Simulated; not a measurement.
# I²⁺ in [Kr] 4d10 5s1.75 5p3 5d0.25: an all-electron calculation

What are the levels of the iodine ion I2+, how large are its shells, and how does its energy divide?

Program: a radial shooting solver on a logarithmic mesh, Libxc functionals. Level of theory: scalar-relativistic Kohn-Sham, PBE, spin-polarised, spherical densities, finite nucleus; open shells are filled with parallel spins first. These are calculated values, not measurements, unless marked.

## 1. Starting point

- element: iodine (Z = 53)
- charge: +2
- electrons: 51
- configuration: [Kr] 4d10 5s1.75 5p3 5d0.25
- nuclear rms radius: 4.75 fm

In the logs a row gives level, spin channel, occupation and eigenvalue; Etot, Ekin, Encl (electron-nucleus), Eh (Hartree) and Exc are energies, all in hartree; err is the last residual, it the number of iterations.

## 2. The run

The run's settings:

```text
Z 53
configuration [Kr] 4d10 5s1.75 5p3 5d0.25
relativity scalar-relativistic
functional pbe,pbe
spin polarised
nucleus finite rms 4.75 fm
c 137.035999084
```

What it wrote:

```text
1s      1   1.0000       -1212.87820541
2s      1   1.0000        -188.06261672
2p      1   3.0000        -168.88145535
3s      1   1.0000         -38.58590318
3p      1   3.0000         -32.36927362
3d      1   5.0000         -23.05745095
4s      1   1.0000          -7.42243576
4p      1   3.0000          -5.47378556
4d      1   5.0000          -2.63297581
5s      1   1.0000          -1.38865677
5p      1   3.0000          -0.96256157
5d      1   0.2500          -0.44672231
1s      2   1.0000       -1212.87331916
2s      2   1.0000        -188.06019097
2p      2   3.0000        -168.87741520
3s      2   1.0000         -38.58158825
3p      2   3.0000         -32.36438910
3d      2   5.0000         -23.05274478
4s      2   1.0000          -7.41172467
4p      2   3.0000          -5.46236789
4d      2   5.0000          -2.61434855
5s      2   0.7500          -1.28434008
5p      2   0.0000          -0.85366853
5d      2   0.0000          -0.36105568
Etot -7114.887172464236
Ekin 7467.778904547401
Encl -17175.93325359146
Eh 2773.7025759404555
Exc -180.43539936063422
err 7.437752648640656e-10
it 15
```

## 3. Shells

Radial moments (bohr):

| level | occupation | energy (eV) | <r> | outermost maximum (interpolated) | 90 % within | nodes |
| --- | --- | --- | --- | --- | --- | --- |
| 1s up | 1 | -33004 | 0.02722 | 0.0175 | 0.0490 | 0 |
| 1s down | 1 | -33004 | 0.02722 | 0.0175 | 0.0490 | 0 |
| 2s up | 1 | -5117.4 | 0.1172 | 0.0991 | 0.181 | 1 |
| 2s down | 1 | -5117.4 | 0.1172 | 0.0991 | 0.181 | 1 |
| 2p up | 3 | -4595.5 | 0.1025 | 0.0795 | 0.167 | 0 |
| 2p down | 3 | -4595.4 | 0.1025 | 0.0795 | 0.167 | 0 |
| 3s up | 1 | -1050.0 | 0.3141 | 0.286 | 0.461 | 2 |
| 3s down | 1 | -1049.9 | 0.3141 | 0.286 | 0.461 | 2 |
| 3p up | 3 | -880.81 | 0.3121 | 0.279 | 0.468 | 1 |
| 3p down | 3 | -880.68 | 0.3121 | 0.279 | 0.468 | 1 |
| 3d up | 5 | -627.43 | 0.2886 | 0.232 | 0.453 | 0 |
| 3d down | 5 | -627.30 | 0.2886 | 0.232 | 0.453 | 0 |
| 4s up | 1 | -201.97 | 0.7398 | 0.680 | 1.07 | 3 |
| 4s down | 1 | -201.68 | 0.7396 | 0.681 | 1.07 | 3 |
| 4p up | 3 | -148.95 | 0.7919 | 0.715 | 1.16 | 2 |
| 4p down | 3 | -148.64 | 0.7910 | 0.715 | 1.16 | 2 |
| 4d up | 5 | -71.647 | 0.9206 | 0.778 | 1.40 | 1 |
| 4d down | 5 | -71.140 | 0.9140 | 0.778 | 1.39 | 1 |
| 5s up | 1 | -37.787 | 1.870 | 1.68 | 2.69 | 4 |
| 5s down | 0.75 | -34.949 | 1.860 | 1.65 | 2.69 | 4 |
| 5p up | 3 | -26.193 | 2.180 | 1.93 | 3.16 | 3 |
| 5p down | 0 | -23.230 | 2.201 | 1.91 | 3.22 | 3 |
| 5d up | 0.25 | -12.156 | 3.183 | 2.68 | 4.75 | 2 |

Radial density 4πr²ρ:

| r (bohr) | 4πr²ρ (e/bohr) |
| --- | --- |
| 0.00128 | 2.980 |
| 0.00198 | 6.223 |
| 0.00311 | 12.62 |
| 0.00482 | 23.67 |
| 0.00755 | 40.52 |
| 0.0117 | 58.90 |
| 0.0183 | 68.84 |
| 0.0285 | 63.32 |
| 0.0442 | 62.24 |
| 0.0692 | 84.21 |
| 0.107 | 81.22 |
| 0.168 | 63.52 |
| 0.261 | 73.70 |
| 0.409 | 32.87 |
| 0.635 | 27.52 |
| 0.985 | 18.08 |
| 1.54 | 5.338 |
| 2.39 | 2.283 |
| 3.75 | 0.2952 |
| 5.82 | 0.01176 |

Slater integrals of the outer shells (eV):

| integral | shells | value |
| --- | --- | --- |
| F0 | 5d, 5d | 7.712 |
| F2 | 5d, 5d | 4.097 |
| F4 | 5d, 5d | 2.731 |
| F0 | 5d, 5p | 8.913 |
| F2 | 5d, 5p | 4.264 |
| G1 | 5d, 5p | 4.784 |
| G3 | 5d, 5p | 2.983 |
| F0 | 5d, 5s | 9.236 |
| G2 | 5d, 5s | 2.855 |
| F0 | 5d, 4d | 10.014 |

X-ray form factor f at sin θ/λ (1/Å): 0.05: 50.23, 0.15: 45.38, 0.25: 39.48, 0.4: 32.10, 0.6: 24.84, 1: 17.27, 1.5: 12.10.

## 4. What came out

```
                        quantity                   value
                    total energy     -7114.88717 hartree
exchange-correlation share of it                  2.54 %
                            −T/E                  1.0496
          highest occupied level       5d up, -12.156 eV
    most extended occupied level  5d up, <r> = 3.18 bohr
 radius at density 0.001 e/bohr³               3.98 bohr
    maxima of the radial density                       4
```

**Reading.** 5 principal shells are occupied and 4 maxima appear in the radial density; where shells overlap, one shows as a shoulder or not at all. −T/E is 1.050: with relativity the kinetic term as defined here no longer equals −E. This is not the tabulated ground configuration, so its levels and sizes aren't those of the ground state, and no measured value stands beside it.

The run behind this took 0.21 s (wall time) on one thread (processor not recorded).
